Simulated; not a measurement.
# NaHg2: properties of a relaxed candidate, part 2 of 3

This session takes a relaxed cell of NaHg2 and sets out to see whether it has a gap, which orbitals make up the states near it and how charge is shared, tighten the relaxation and compute its phonons.

DFT PBE, scalar-relativistic, plane waves, PAW. Earlier steps stand in the parts before.

### Step 4. Tight relaxation for the response runs, on the response runs' mesh and smearing

The input, input.yaml:

```yaml
crystal:
  lattice:
    - [3.5480794459, 0.0, 0.0]
    - [-1.774039723, 3.0727269348, 0.0]
    - [0.0, 0.0, 7.4776485704]
  atoms:
    - { symbol: Na, position: [0.0, 0.0, 0.0] }
    - { symbol: Hg, position: [0.3333333333, 0.6666666667, 0.6702112506] }
    - { symbol: Hg, position: [0.6666666667, 0.3333333333, 0.3297887494] }
basis:
  ecutwfc: 420
kpoints:
  mp_grid: { grid: [18, 18, 6] }
hamiltonian:
  xc: pbe
scf:
  occupations: { method: fermi_dirac, width: 0.15 }
output:
  forces: true
  stress: true
  eigenvalues: true
relax:
  adjacent_minimum: "off"
  f_tol: 0.001
  max_steps: 60
  cell: { stress_tol: 0.01 }
```

On the command line:

```sh
$ dft run input.yaml --threads 1 --pin off --max-ram 2048MiB --backend cpu --events-out ev --progress --plain --runs-dir out
```

The log of the run:

```text
Warning: RAYON_NUM_THREADS=1 ignored (pool sized by the plan → 1); use --threads N
band count auto-derived: 31 (N_el = 49.0; filled up to band 25; 30 by the electrons, moments and atoms)
Engine: dft, aarch64-unknown-linux-gnu
Pseudopotentials: kind: paw
Pseudopotential: Na, paw, valence charge 9, recommended cutoff 420 eV (normal), Na.paw
Pseudopotential: Hg, paw, valence charge 20, recommended cutoff 420 eV (normal), Hg.paw
Functional definition: PBE
  parameter kappa = 0.804
  parameter beta = 0.06672455060314922
  exchange = pbe_x(kappa = kappa, mu = beta*pi^2/3)
  correlation = pbe_c(beta = beta)
Crystal: 3 atoms, lattice volume = 81.523 Å³
Basis set: ecut = 420 eV, 1555 PW (Γ), exchange–correlation on 48×48×100 points (8 copies of the dense FFT grid, shifted against one another)
Bands: 31, of which v1, the nominal top of the filled ones, is band 25 counted from 1 (24 counted from 0)
Symmetry: 12 space group operations
Space group: P-3m1 (ITA 164), of the structure as read, at distance tolerance 4.3e-5 Å
k-points: 202 of 1944
Non-local potential: Na, projectors of the file, l = 0: 3, l = 1: 2, l = 2: 1
Non-local potential: Hg, projectors of the file, l = 0: 3, l = 1: 2, l = 2: 2, l = 3: 1
PAW form: soft (Blöchl's): semilocal exchange-correlation on the pseudo side does not see the compensation charge
PAW one-centre angular grid: Na, 110 points (default); XC on 64 Gauss nodes
PAW one-centre angular grid: Hg, 590 points (default); XC on 64 Gauss nodes
Initial density: superposition of atomic densities (neutral atoms: chi_scale 0, normalization atom), corrected by the library's trained network
Initial wavefunctions: pseudopotential atomic-orbital guess
Functional: x = pbe(κ = 0.804, μ = 0.2195149727645171), c = pbe(β = 0.06672455060314922)
SCF iter   1: F=—  HF=-29113.834753 eV  |F-HF|=—  |Δ(HF+E_count)|=         —  Δρ=1.90e-3  dr2=1.29e-2  ethr=1.77e-3  ⟨swp⟩=5.8  Hψ=23978  notcnv=0  defer=10
preconditioner: auto → LDOS  [metal: Δε(μ)=0.005 eV  Ē_g=10.800 eV  σ=0.150 eV  W_gap=0.01  n_scr=22 (ndim 8)  ℏωp=20.6 eV  f_vac=0.033  D(μ)=1.14/eV (n_scr^D=2)  β→1.0]
SCF iter   2: F=—  HF=-29113.834607 eV  |F-HF|=—  |Δ(HF+E_count)|=   1.46e-4  Δρ=1.77e-3  dr2=3.94e-3  ethr=2.63e-5  ⟨swp⟩=2.0  Hψ=10284  notcnv=0  defer=10
SCF iter   3: F=—  HF=-29113.833769 eV  |F-HF|=—  |Δ(HF+E_count)|=   8.38e-4  Δρ=5.40e-4  dr2=7.17e-4  ethr=8.03e-6  ⟨swp⟩=2.0  Hψ=8709  notcnv=0  defer=10
SCF iter   4: F=—  HF=-29113.833664 eV  |F-HF|=—  |Δ(HF+E_count)|=   1.05e-4  Δρ=1.26e-4  dr2=4.78e-5  ethr=1.46e-6  ⟨swp⟩=2.5  Hψ=8773  notcnv=0  defer=10
SCF iter   5: F=—  HF=-29113.833682 eV  |F-HF|=—  |Δ(HF+E_count)|=   1.79e-5  Δρ=3.51e-5  dr2=1.41e-6  ethr=9.75e-8  ⟨swp⟩=2.2  Hψ=9329  notcnv=0  defer=10
SCF iter   6: F=-29113.833682 eV  HF=-29113.833682 eV  |F-HF|=3.06e-8  |Δ(HF+E_count)|=   6.93e-8  Δρ=7.93e-6  dr2=6.96e-8  ethr=2.04e-10  ⟨swp⟩=5.1  Hψ=29110  notcnv=0
SCF 1 converged in 6 iterations: F = -29113.833682 eV  dr2 = 6.96e-8
relax step   1: F+E_penalty+E_count = -29113.83368162 eV  Δ(F+E_penalty+E_count) = +0.000e0 eV  max|allowed force component| = 1.911e-3 eV/Å  Δτ_max = 0.0000 Å  P = +0.057 GPa  Ω = 81.523 Å³  (6 SCF iters, dr2 threshold 1.00e-7 eV, accepted)
Crystal: 3 atoms, lattice volume = 81.647 Å³
Initial density: handed on by an earlier stage of this run
Initial wavefunctions: those handed on with the density
iter 1 solved again at ethr=2.38e-7 eV; its pass at ethr=3.10e-3 eV (dr2=1.17e-4 eV) is discarded
SCF iter   1: F=—  HF=-29113.833974 eV  |F-HF|=—  |Δ(HF+E_count)|=         —  Δρ=1.09e-4  dr2=2.36e-5  ethr=2.38e-7  ⟨swp⟩=2.5  Hψ=27763  notcnv=0
preconditioner: auto → LDOS  [metal: Δε(μ)=0.013 eV  Ē_g=10.846 eV  σ=0.150 eV  W_gap=0.02  n_scr=22 (ndim 8)  ℏωp=20.5 eV  f_vac=0.022  D(μ)=1.15/eV (n_scr^D=2)  β→1.0]
SCF iter   2: F=—  HF=-29113.833992 eV  |F-HF|=—  |Δ(HF+E_count)|=   1.81e-5  Δρ=7.19e-5  dr2=4.50e-6  ethr=4.81e-8  ⟨swp⟩=2.0  Hψ=8954  notcnv=0
SCF iter   3: F=—  HF=-29113.833991 eV  |F-HF|=—  |Δ(HF+E_count)|=   7.53e-7  Δρ=3.10e-5  dr2=1.22e-6  ethr=9.18e-9  ⟨swp⟩=2.0  Hψ=10860  notcnv=0
SCF iter   4: F=—  HF=-29113.833991 eV  |F-HF|=—  |Δ(HF+E_count)|=   2.73e-7  Δρ=8.32e-6  dr2=1.08e-7  ethr=2.49e-9  ⟨swp⟩=2.0  Hψ=8170  notcnv=0
SCF iter   5: F=-29113.833991 eV  HF=-29113.833991 eV  |F-HF|=2.79e-9  |Δ(HF+E_count)|=   1.89e-8  Δρ=2.25e-6  dr2=3.98e-9  ethr=1.07e-10  ⟨swp⟩=4.1  Hψ=19798  notcnv=0
SCF 2 converged in 5 iterations: F = -29113.833991 eV  dr2 = 3.98e-9
relax step   2: F+E_penalty+E_count = -29113.83399101 eV  Δ(F+E_penalty+E_count) = -3.094e-4 eV  max|allowed force component| = 3.050e-3 eV/Å  Δτ_max = 0.0004 Å  P = +0.045 GPa  Ω = 81.647 Å³  energy of the carried Pulay correction = -2.536e-5 eV  (5 SCF iters, dr2 threshold 5.24e-8 eV, accepted)
Crystal: 3 atoms, lattice volume = 82.092 Å³
Basis set: ecut = 420 eV, 1567 PW (Γ), exchange–correlation on 48×48×100 points (8 copies of the dense FFT grid, shifted against one another)
iter 1 solved again at ethr=5.31e-7 eV; its pass at ethr=3.10e-3 eV (dr2=2.60e-4 eV) is discarded
SCF iter   1: F=—  HF=-29113.834656 eV  |F-HF|=—  |Δ(HF+E_count)|=         —  Δρ=5.48e-4  dr2=2.62e-4  ethr=5.31e-7  ⟨swp⟩=2.8  Hψ=33201  notcnv=0
preconditioner: auto → LDOS  [metal: Δε(μ)=0.004 eV  Ē_g=10.834 eV  σ=0.150 eV  W_gap=0.01  n_scr=22 (ndim 8)  ℏωp=20.5 eV  f_vac=0.025  D(μ)=1.18/eV (n_scr^D=2)  β→1.0]
SCF iter   2: F=—  HF=-29113.834616 eV  |F-HF|=—  |Δ(HF+E_count)|=   4.03e-5  Δρ=2.85e-4  dr2=1.11e-4  ethr=5.31e-7  ⟨swp⟩=2.3  Hψ=8974  notcnv=0
SCF iter   3: F=—  HF=-29113.834596 eV  |F-HF|=—  |Δ(HF+E_count)|=   1.95e-5  Δρ=1.02e-4  dr2=1.29e-5  ethr=2.27e-7  ⟨swp⟩=2.1  Hψ=9498  notcnv=0
SCF iter   4: F=—  HF=-29113.834602 eV  |F-HF|=—  |Δ(HF+E_count)|=   5.97e-6  Δρ=1.88e-5  dr2=4.38e-7  ethr=2.63e-8  ⟨swp⟩=2.0  Hψ=8790  notcnv=0
SCF iter   5: F=—  HF=-29113.834602 eV  |F-HF|=—  |Δ(HF+E_count)|=   7.24e-8  Δρ=9.44e-6  dr2=7.68e-8  ethr=8.95e-10  ⟨swp⟩=2.0  Hψ=9389  notcnv=0
SCF iter   6: F=-29113.834602 eV  HF=-29113.834602 eV  |F-HF|=1.06e-9  |Δ(HF+E_count)|=   1.34e-8  Δρ=1.39e-6  dr2=1.98e-9  ethr=7.01e-11  ⟨swp⟩=4.1  Hψ=19833  notcnv=0
SCF 3 converged in 6 iterations: F = -29113.834602 eV  dr2 = 1.98e-9
relax step   3: F+E_penalty+E_count = -29113.83460243 eV  Δ(F+E_penalty+E_count) = -6.114e-4 eV  max|allowed force component| = 1.078e-2 eV/Å  Δτ_max = 0.0087 Å  P = +0.037 GPa  Ω = 82.092 Å³  energy of the carried Pulay correction = -1.161e-4 eV  (6 SCF iters, dr2 threshold 3.43e-8 eV, accepted)
Crystal: 3 atoms, lattice volume = 82.446 Å³
iter 1 solved again at ethr=2.23e-6 eV; its pass at ethr=3.10e-3 eV (dr2=1.09e-3 eV) is discarded
SCF iter   1: F=—  HF=-29113.834680 eV  |F-HF|=—  |Δ(HF+E_count)|=         —  Δρ=5.09e-4  dr2=1.08e-3  ethr=2.23e-6  ⟨swp⟩=2.4  Hψ=28296  notcnv=0
preconditioner: auto → LDOS  [metal: Δε(μ)=0.009 eV  Ē_g=10.813 eV  σ=0.150 eV  W_gap=0.02  n_scr=22 (ndim 8)  ℏωp=20.4 eV  f_vac=0.023  D(μ)=1.19/eV (n_scr^D=2)  β→1.0]
SCF iter   2: F=—  HF=-29113.834586 eV  |F-HF|=—  |Δ(HF+E_count)|=   9.49e-5  Δρ=5.56e-4  dr2=5.30e-4  ethr=2.20e-6  ⟨swp⟩=2.0  Hψ=8907  notcnv=0
SCF iter   3: F=—  HF=-29113.834469 eV  |F-HF|=—  |Δ(HF+E_count)|=   1.17e-4  Δρ=5.04e-5  dr2=9.19e-6  ethr=1.08e-6  ⟨swp⟩=2.0  Hψ=8768  notcnv=0
SCF iter   4: F=—  HF=-29113.834471 eV  |F-HF|=—  |Δ(HF+E_count)|=   2.29e-6  Δρ=1.68e-5  dr2=5.69e-7  ethr=1.88e-8  ⟨swp⟩=1.9  Hψ=7564  notcnv=0
SCF iter   5: F=—  HF=-29113.834470 eV  |F-HF|=—  |Δ(HF+E_count)|=   5.23e-7  Δρ=8.30e-6  dr2=4.94e-8  ethr=1.16e-9  ⟨swp⟩=2.0  Hψ=8715  notcnv=0
SCF iter   6: F=-29113.834470 eV  HF=-29113.834470 eV  |F-HF|=2.34e-9  |Δ(HF+E_count)|=   7.16e-9  Δρ=2.22e-6  dr2=3.51e-9  ethr=1.48e-11  ⟨swp⟩=5.1  Hψ=21918  notcnv=0
SCF 4 converged in 6 iterations: F = -29113.834470 eV  dr2 = 3.51e-9
relax step   4: F+E_penalty+E_count = -29113.83447033 eV  Δ(F+E_penalty+E_count) = +1.321e-4 eV  max|allowed force component| = 1.650e-2 eV/Å  Δτ_max = 0.0084 Å  P = -0.039 GPa  Ω = 82.446 Å³  energy of the carried Pulay correction = -1.879e-4 eV  (6 SCF iters, dr2 threshold 7.26e-9 eV, rejected (line search))
Crystal: 3 atoms, lattice volume = 82.248 Å³
iter 1 solved again at ethr=7.85e-7 eV; its pass at ethr=3.10e-3 eV (dr2=3.84e-4 eV) is discarded
SCF iter   1: F=—  HF=-29113.834689 eV  |F-HF|=—  |Δ(HF+E_count)|=         —  Δρ=3.02e-4  dr2=3.60e-4  ethr=7.85e-7  ⟨swp⟩=2.0  Hψ=28189  notcnv=0
preconditioner: auto → LDOS  [metal: Δε(μ)=0.007 eV  Ē_g=10.813 eV  σ=0.150 eV  W_gap=0.01  n_scr=22 (ndim 8)  ℏωp=20.5 eV  f_vac=0.023  D(μ)=1.19/eV (n_scr^D=2)  β→1.0]
SCF iter   2: F=—  HF=-29113.834664 eV  |F-HF|=—  |Δ(HF+E_count)|=   2.50e-5  Δρ=3.25e-4  dr2=1.86e-4  ethr=7.35e-7  ⟨swp⟩=2.0  Hψ=8908  notcnv=0
SCF iter   3: F=—  HF=-29113.834622 eV  |F-HF|=—  |Δ(HF+E_count)|=   4.15e-5  Δρ=2.81e-5  dr2=2.74e-6  ethr=3.80e-7  ⟨swp⟩=2.0  Hψ=8769  notcnv=0
SCF iter   4: F=—  HF=-29113.834625 eV  |F-HF|=—  |Δ(HF+E_count)|=   2.82e-6  Δρ=9.11e-6  dr2=1.77e-7  ethr=5.60e-9  ⟨swp⟩=2.0  Hψ=7663  notcnv=0
SCF iter   5: F=—  HF=-29113.834625 eV  |F-HF|=—  |Δ(HF+E_count)|=   8.81e-9  Δρ=3.38e-6  dr2=7.86e-9  ethr=3.60e-10  ⟨swp⟩=2.7  Hψ=10377  notcnv=0
SCF iter   6: F=—  HF=-29113.834625 eV  |F-HF|=—  |Δ(HF+E_count)|=  8.15e-10  Δρ=1.39e-6  dr2=1.48e-9  ethr=1.60e-11  ⟨swp⟩=2.0  Hψ=10851  notcnv=0
SCF iter   7: F=—  HF=-29113.834625 eV  |F-HF|=—  |Δ(HF+E_count)|=  2.22e-10  Δρ=2.56e-7  dr2=4.07e-11  ethr=3.02e-12  ⟨swp⟩=2.0  Hψ=8813  notcnv=0
SCF iter   8: F=—  HF=-29113.834625 eV  |F-HF|=—  |Δ(HF+E_count)|=  1.06e-10  Δρ=5.70e-8  dr2=1.95e-12  ethr=1.00e-12  ⟨swp⟩=2.0  Hψ=6591  notcnv=0
SCF iter   9: F=-29113.834625 eV  HF=-29113.834625 eV  |F-HF|=3.64e-12  |Δ(HF+E_count)|=  3.64e-12  Δρ=1.52e-8  dr2=1.58e-13  ethr=1.00e-12  ⟨swp⟩=4.9  Hψ=21118  notcnv=0
SCF 5 converged in 9 iterations: F = -29113.834625 eV  dr2 = 1.58e-13
relax step   5: F+E_penalty+E_count = -29113.83462511 eV  Δ(F+E_penalty+E_count) = -2.268e-5 eV  max|allowed force component| = 5.689e-4 eV/Å  Δτ_max = 0.0031 Å  P = +0.001 GPa  Ω = 82.248 Å³  energy of the carried Pulay correction = -1.478e-4 eV  (9 SCF iters, accepted)
Initial wavefunctions: pseudopotential atomic-orbital guess (no wavefunctions were taken with the density)
iter 1 solved again at ethr=1.29e-8 eV; its pass at ethr=3.10e-3 eV (dr2=6.31e-6 eV) is discarded
SCF iter   1: F=—  HF=-29113.833877 eV  |F-HF|=—  |Δ(HF+E_count)|=         —  Δρ=2.66e-4  dr2=1.33e-6  ethr=1.29e-8  ⟨swp⟩=3.9  Hψ=40525  notcnv=0
preconditioner: auto → LDOS  [metal: Δε(μ)=0.008 eV  Ē_g=10.818 eV  σ=0.150 eV  W_gap=0.01  n_scr=22 (ndim 8)  ℏωp=20.5 eV  f_vac=0.023  D(μ)=1.19/eV (n_scr^D=2)  β→1.0]
SCF iter   2: F=—  HF=-29113.834770 eV  |F-HF|=—  |Δ(HF+E_count)|=   8.94e-4  Δρ=6.17e-6  dr2=1.84e-8  ethr=2.72e-9  ⟨swp⟩=2.0  Hψ=9797  notcnv=0
SCF iter   3: F=—  HF=-29113.834770 eV  |F-HF|=—  |Δ(HF+E_count)|=   9.98e-9  Δρ=3.75e-6  dr2=1.19e-8  ethr=3.76e-11  ⟨swp⟩=2.1  Hψ=11253  notcnv=0
SCF iter   4: F=—  HF=-29113.834770 eV  |F-HF|=—  |Δ(HF+E_count)|=   3.33e-9  Δρ=6.41e-7  dr2=2.82e-10  ethr=2.42e-11  ⟨swp⟩=2.1  Hψ=9281  notcnv=0
SCF iter   5: F=—  HF=-29113.834770 eV  |F-HF|=—  |Δ(HF+E_count)|=  2.44e-10  Δρ=3.17e-7  dr2=7.86e-11  ethr=1.00e-12  ⟨swp⟩=2.0  Hψ=9681  notcnv=0
SCF iter   6: F=—  HF=-29113.834770 eV  |F-HF|=—  |Δ(HF+E_count)|=  2.55e-11  Δρ=8.91e-8  dr2=6.15e-12  ethr=1.00e-12  ⟨swp⟩=2.0  Hψ=6853  notcnv=0
SCF iter   7: F=-29113.834770 eV  HF=-29113.834770 eV  |F-HF|=1.09e-11  |Δ(HF+E_count)|=  1.46e-11  Δρ=1.76e-8  dr2=2.78e-13  ethr=1.00e-12  ⟨swp⟩=5.1  Hψ=21392  notcnv=0
SCF 6 converged in 7 iterations: F = -29113.834770 eV  dr2 = 2.78e-13
relax step   6: F+E_penalty+E_count = -29113.83477035 eV  Δ(F+E_penalty+E_count) = -1.452e-4 eV  max|allowed force component| = 5.627e-4 eV/Å  Δτ_max = 0.0000 Å  P = -0.001 GPa  Ω = 82.248 Å³  stress off target by 1.66e-3 GPa  SCF on the basis re-selected at this cell (its energy is not comparable with the rows above)  (7 SCF iters)
basis re-selected at this cell: Δ(F+E_penalty+E_count) = -1.452e-4 eV, ΔP = -0.002 GPa vs the last step (what re-selecting the basis moved, of the pressure what is left beyond the Pulay correction that the steps carried, after the strain that the cell walked since its last selection, with what the two solves' SCF thresholds leave and, on support functions, any second-order correction that the steps lacked; it is no measure of the basis error at this ecutwfc). This SCF's stress stands 1.66e-3 GPa from its target on what of the cell is left free (relax.cell.stress_tol is 1.00e-2 GPa) and its largest allowed force component is 5.63e-4 eV/Å (relax.f_tol is 1.00e-3 eV/Å): within both
SCF converged after 7 iterations
Free energy (F): -29113.834770 eV
Harris-Foulkes:  -29113.834770 eV  (|F-HF|=1.09e-11)
Internal energy: -29113.747579 eV  (E = F + TS)
E sigma→0 (E₀):  -29113.791175 eV
Entropy (-TS):   -0.087191 eV (-29.064 meV/atom)
Fermi energy:    9.376140 eV
--- Per-component energies (eV) ---
  E_band       = -1169.519960
  E_kinetic    = 1329.669785
  E_local      = -7552.669134  (includes V_loc(G=0)·N_el)
  E_nonlocal   = 259.346621
  E_hartree    = 3147.631861
  E_xc         = -480.042931
  E_vxc        = -574.760737  (∫ρ·V_xc dr)
  E_paw        = -20153.231633  (= ΣΔE_a)
  E_vpaw       = -926.372047  (= ΣTr[D̂ρ^β])
  E_aug_tail   = 0.001829  (compensation charges beyond the density's cutoff)
  E_ewald      = -5664.453977
  E_smearing   = -0.087191  (= −TS)
  E_closure    = 0.000000  (closes the sum)
  Σ components = -29113.834770   (vs F -29113.834770, Δ=0.00e0)
--- Forces (eV/Å), atoms counted from 1 ---
  atom   1  Na     0.00000000     0.00000000     0.00000000
  atom   2  Hg     0.00000000     0.00000000     0.00056266
  atom   3  Hg    -0.00000000    -0.00000000    -0.00056266
  max |Σ_I F_I| component: 2.62e-31 eV/Å
--- Stress (GPa, compression-positive) ---
       -0.000629      -0.000000      -0.000000
       -0.000000      -0.000629       0.000000
       -0.000000       0.000000      -0.001663
  P = ⅓ Tr σ = -0.0010 GPa (-0.010 kbar)
--- Band table (eV; the first three rows and the last of 202) ---
  k-point 0: bands = ["-105.5888", "-105.5884", "-54.0579", "-54.0441", "-54.0146", "-54.0146", "-54.0111", "-54.0111", "-43.4678", "-15.3790", "-15.3790", "-15.3777", "1.7616", "1.9081", "2.2979", "2.2979", "2.3712", "2.3712", "2.4073", "2.7046", "2.7046", "2.9608", "2.9608", "4.8969", "7.1421", "15.1518", "15.5478", "18.2470", "18.2470", "19.9260", "19.9260"]
  k-point 1: bands = ["-105.5888", "-105.5884", "-54.0579", "-54.0441", "-54.0146", "-54.0146", "-54.0111", "-54.0111", "-43.4678", "-15.3790", "-15.3790", "-15.3777", "1.7991", "1.9082", "2.2983", "2.2983", "2.3708", "2.3708", "2.4180", "2.7056", "2.7056", "2.9597", "2.9597", "4.6077", "7.6261", "13.5235", "17.2550", "18.3141", "18.3141", "19.7767", "19.7767"]
  k-point 2: bands = ["-105.5888", "-105.5884", "-54.0579", "-54.0441", "-54.0146", "-54.0146", "-54.0111", "-54.0111", "-43.4678", "-15.3790", "-15.3790", "-15.3777", "1.8791", "1.9084", "2.2992", "2.2992", "2.3700", "2.3700", "2.4497", "2.7076", "2.7076", "2.9573", "2.9573", "4.1569", "8.6675", "11.8694", "18.4933", "18.4933", "19.0741", "19.4508", "19.4508"]
  k-point 201: bands = ["-105.5885", "-105.5885", "-54.0510", "-54.0510", "-54.0195", "-54.0163", "-54.0163", "-54.0142", "-43.4653", "-15.4089", "-15.4089", "-15.3700", "2.0271", "2.0930", "2.0930", "2.4916", "2.5360", "2.5360", "2.6517", "2.8628", "2.9138", "2.9138", "7.1243", "7.1243", "10.1142", "10.1142", "10.1205", "11.5802", "15.1087", "15.1087", "15.7626"]
--- Relaxed structure (5 steps of the walk, 4 accepted, 1 SCFs on fresh bases) ---
  F+E_penalty+E_count = -29113.83477035 eV   max|allowed force component| = 5.627e-4 eV/Å   (the final SCF, on the basis selected at the relaxed cell)
  cell:  # Å, volume = 82.2479 Å³
    - [3.5845074316013332, 2.916402018961374e-11, 1.418612242790949e-19]
    - [-1.792253715825923, 3.104274495806284, -1.4186122428035425e-19]
    - [2.989753744538203e-19, -1.7261351292179304e-19, 7.3915472743385]
  atoms:
    - { symbol: Na, position: [8.00418128034992e-35, 1.8444366248033523e-35, -1.448908652612274e-70] }
    - { symbol: Hg, position: [0.33333333333333326, 0.6666666666666665, 0.6694091706724633] }
    - { symbol: Hg, position: [0.6666666666666665, 0.33333333333333326, 0.3305908293275364] }
```

Run time: 2 min. Hardware: 1 thread of Arm Neoverse V2, shared host; peak memory 0.61 GiB.

Step by step:

| step | energy from step 1 (eV/cell) | largest force component (eV/Å) | pressure (GPa) | volume (Å³) |
| --- | --- | --- | --- | --- |
| 1 | 0.0000 | 0.0019 | 0.06 | 81.52 |
| 2 | -0.0003 | 0.0031 | 0.05 | 81.65 |
| 3 | -0.0009 | 0.0108 | 0.04 | 82.09 |
| 4 | -0.0008 | 0.0165 | -0.04 | 82.45 |
| 5 | -0.0009 | 0.0006 | 0.00 | 82.25 |
| 6 | -0.0011 | 0.0006 | 0.00 | 82.25 |

Step 1 is the start. Step 6 repeats the geometry before it on a plane-wave basis chosen anew for that cell, so its energy need not be comparable with the rows above. Step 4 was tried and not accepted.

|  | before | after | change |
| --- | --- | --- | --- |
| a (Å) | 3.548 | 3.585 | +1.0 % |
| b (Å) | 3.548 | 3.585 | +1.0 % |
| c (Å) | 7.478 | 7.392 | -1.2 % |
| volume (Å³/atom) | 27.17 | 27.42 | +0.9 % |
| shortest distance (Å) | 3.206 | 3.202 | -0.1 % |
| space group (0.01 Å) | P-3m1 | P-3m1 | same |

Forces and stress were held to the start's 12 operations: a distortion of lower symmetry was not tested.

### Step 5. Variant: xc revpbe, ecutwfc left out

input.yaml, as its differences from that of step 4:

```diff
@@ -9,4 +9,2 @@
     - { symbol: Hg, position: [0.6666666667, 0.3333333333, 0.3297887494] }
-basis:
-  ecutwfc: 420
 kpoints:
@@ -14,3 +12,3 @@
 hamiltonian:
-  xc: pbe
+  xc: revpbe
 scf:
@@ -19,4 +17,4 @@
   forces: true
+  eigenvalues: true
   stress: true
-  eigenvalues: true
 relax:
```

On the command line:

```sh
$ dft run input.yaml --threads 1 --pin off --max-ram 2048MiB --backend cpu --events-out ev --progress --plain --runs-dir out
```

The log of the run (excerpt; [...] marks lines left out):

```text
Warning: RAYON_NUM_THREADS=1 ignored (pool sized by the plan → 1); use --threads N
band count auto-derived: 31 (N_el = 49.0; filled up to band 25; 30 by the electrons, moments and atoms)
[...]
Pseudopotentials: kind: paw
Pseudopotential: Na, paw, valence charge 9, recommended cutoff 420 eV (normal), Na.paw
Pseudopotential: Hg, paw, valence charge 20, recommended cutoff 420 eV (normal), Hg.paw
Functional definition: revPBE
[...]
  cell:  # Å, volume = 90.3927 Å³
    - [3.752214674963406, 3.052848919642221e-11, -5.567962400754668e-18]
    - [-1.876107337508141, 3.2495132289558155, 5.567962400806982e-18]
    - [-1.1734592395983804e-17, 6.774970078651792e-18, 7.413570514951741]
  atoms:
    - { symbol: Na, position: [4.5342593088078286e-35, -3.003330433473159e-35, 7.732927714039441e-20] }
    - { symbol: Hg, position: [0.33333333333333326, 0.6666666666666666, 0.6699419924943782] }
    - { symbol: Hg, position: [0.6666666666666665, 0.3333333333333333, 0.3300580075056218] }
```

Wall time 2.9 min (1 thread of Arm Neoverse V2, shared host); peak memory 0.64 GiB.

```tsv
run	ending	energy change	pressure (GPa)	gap (eV)	force (eV/Å)	cycles	time
step 4	converged	-	0.0	0.00	0.00	39	2 min
variant	converged	not comparable	0.0	0.00	0.00	54	2.9 min
```

After a change of functional the difference of the totals has no physical meaning; the final volume goes from 82.25 to 90.39 Å³. Cost: 54 SCF cycles against 39, 2.9 min against 2 min.

[end of part 2 of 3]
